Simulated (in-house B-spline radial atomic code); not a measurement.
# Hs³⁶⁺: energy to remove an electron

How far is Koopmans' theorem off for Hs³⁶⁺, and which self-energy repairs it?

The numbers are computed with an in-house B-spline radial atomic code, version 1 (Dirac-Hartree-Fock with a diagonal self-energy (second order, or its direct term screened), Breit and QED, no-pair Dirac-Coulomb, B-spline basis), except any that are marked as measured or tabulated.

## 1. The system

| Item | Value |
| --- | --- |
| element | hassium (Z = 108) |
| charge | +36 |
| closed shells | [Xe] 4f14 5d3/2^4 |
| nucleus | mass number 269, rms radius 5.967 fm |
| note | closed in jj coupling only |

## 2. Running the holes

Settings:

```ini
basis_form = 2
Z = 108
core_configuration = [Xe] 4f14 5d-4
rms_radius = 5.966643181944908
mass_number = 269
speed_of_light = 137.035999084
box_radius = 3.164
lmax = 7
intervals = 57
virtual_cutoff = 46656.0
```

Run with:

```sh
python run_mb.py task.json out
```

task.json holds these settings.

From the run's result record (rounded, not every field):

```text
{
  "status": "converged",
  "lowest_core_excitation [hartree]": 1.19445,
  "holes": [
    {"name": "5d3/2", "koopmans": 46.126926, "dscf": 46.097816, "qp": [46.169157, 46.166632, 46.164504, 46.165506], "z": [0.9912, 0.9945, 0.9891, 0.9888], "breit": -0.0417447, "qed": 0.00421404}
  ]
}
```

Run time: 2.5 min. Hardware: 1 thread, shared host.

In the record, qp and z list four self-energies in this order: second order, direct RPA screening, with hole-particle interaction, full TDHF screening. Energies are in hartree.

## 3. The removal energies in eV

```tsv
subshell	Koopmans	ΔSCF	second order	direct RPA	with hole-particle	TDHF	Breit	QED	final
5d3/2	1255.2	1254.4	1256.3	1256.3	1256.2	1256.2	-1.1	+0.11	1255.2
```

All in eV; the final value is TDHF screening with Breit and QED.

Each rung against the tabulated theoretical ionisation energy, 1253.0 ± 5 eV (all rungs come from the one run above):

```tsv
rung	value (eV)	miss (eV)	miss (%)
Koopmans	1255.2	+2.2	+0.17
ΔSCF	1254.4	+1.4	+0.11
second order	1256.3	+3.3	+0.27
direct RPA	1256.3	+3.3	+0.26
with hole-particle	1256.2	+3.2	+0.26
TDHF	1256.2	+3.2	+0.26
final	1255.2	+2.2	+0.18
```

## 4. Results

| quantity | value |
| --- | --- |
| outermost subshell | 5d3/2 |
| Koopmans | 1255.2 eV |
| final removal energy | 1255.2 eV |
| weight of the hole state (TDHF) | 0.989 |
| tabulated theoretical ionisation energy | 1253.0 ± 5 eV (NIST Atomic Spectra Database, ionization energies) |

From Koopmans' 1255 eV the 5d3/2 removal energy moves up by 0.029 eV. Relaxation alone (ΔSCF) lowers it by 0.79 eV, and correlation gives back 1.8 eV, since the species with more electrons has more of it. Breit and QED together add -1.0 eV. The tabulated theoretical ionisation energy is 1253.0 ± 5 eV: Koopmans is off by +2.2 eV, second order by +3.3 eV and the final value by +2.2 eV; here the rung 'ΔSCF' happens to come nearest (+1.4 eV). Every rung lies within the reference's own uncertainty, so it ranks none.
